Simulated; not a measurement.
**AcS (rocksalt): a single-point run**

Wanted: a converged single-point run for AcS (rocksalt), and a check of what comes out. The structure is shown as the input types it.

Program: an electronic-structure code. Level of theory: DFT r2SCAN, scalar-relativistic, plane waves, PAW. These are calculated values, not measurements.

1 further run of the same task is left out (it didn't finish).

**1. The structure to begin with**

Symmetry: Fm-3m, No. 225, cubic system. Conventional cell: a = 6.100 Å, b = 6.100 Å, c = 6.100 Å, α = 90.00°, β = 90.00°, γ = 90.00°. Ac (site symmetry m-3m) has 6 S at 3.05 Å as nearest neighbours. Around S (site symmetry m-3m) lie 6 Ac at 3.05 Å.

As a file:

```cif
data_structure
_symmetry_space_group_name_H-M 'P 1'
_symmetry_Int_Tables_number 1
_cell_length_a 4.3137
_cell_length_b 4.3137
_cell_length_c 4.3137
_cell_angle_alpha 60.000
_cell_angle_beta 60.000
_cell_angle_gamma 60.000
_cell_volume 56.76
loop_
_atom_site_label
_atom_site_type_symbol
_atom_site_fract_x
_atom_site_fract_y
_atom_site_fract_z
_atom_site_occupancy
Ac1 Ac 0.50000 0.50000 0.50000 1
S1 S 0.00000 0.00000 0.00000 1
```

**2. The calculation**

input.yaml reads:

```yaml
crystal:
  lattice:
    - [0.0, 3.050215537, 3.050215537]
    - [3.050215537, 0.0, 3.050215537]
    - [3.050215537, 3.050215537, 0.0]
  atoms:
    - { symbol: Ac, position: [0.5, 0.5, 0.5] }
    - { symbol: S, position: [0.0, 0.0, 0.0] }
basis:
  ecutwfc: 600
  ecutrho_ratio: 2
kpoints:
  mp_grid: { grid: [10, 10, 10] }
hamiltonian:
  xc: r2scan
scf:
  occupations: { method: gaussian, width: 0.05 }
  max_iter: 80
output:
  forces: true
  stress: true
```

The run is started by

```
$ dft run input.yaml --threads 2 --pin off --max-ram 3072MiB --backend cpu --events-out ev --progress --plain --runs-dir out
```

Q: Will this input give a usable result? If not, why, and what should change?

The program finished normally, with warnings (cutoff below recommended). Its log warns: «basis.ecutrho_ratio = 2 (ecutrho = 1200 eV) is below the records' recommended 2950 eV»

Look at the input: basis.ecutrho_ratio is 2. The density grid can't hold the products of the orbitals.

Run again and compare: set basis.ecutrho_ratio to 5.

Run times: of two timed runs behind this (inputs of 2 atoms), the shorter took 7 s of wall time and the longer 9.8 s, on 2 threads of Arm Neoverse V1. Among them: r2SCAN single point, 7 s. The hosts were shared, and the program was a development build.
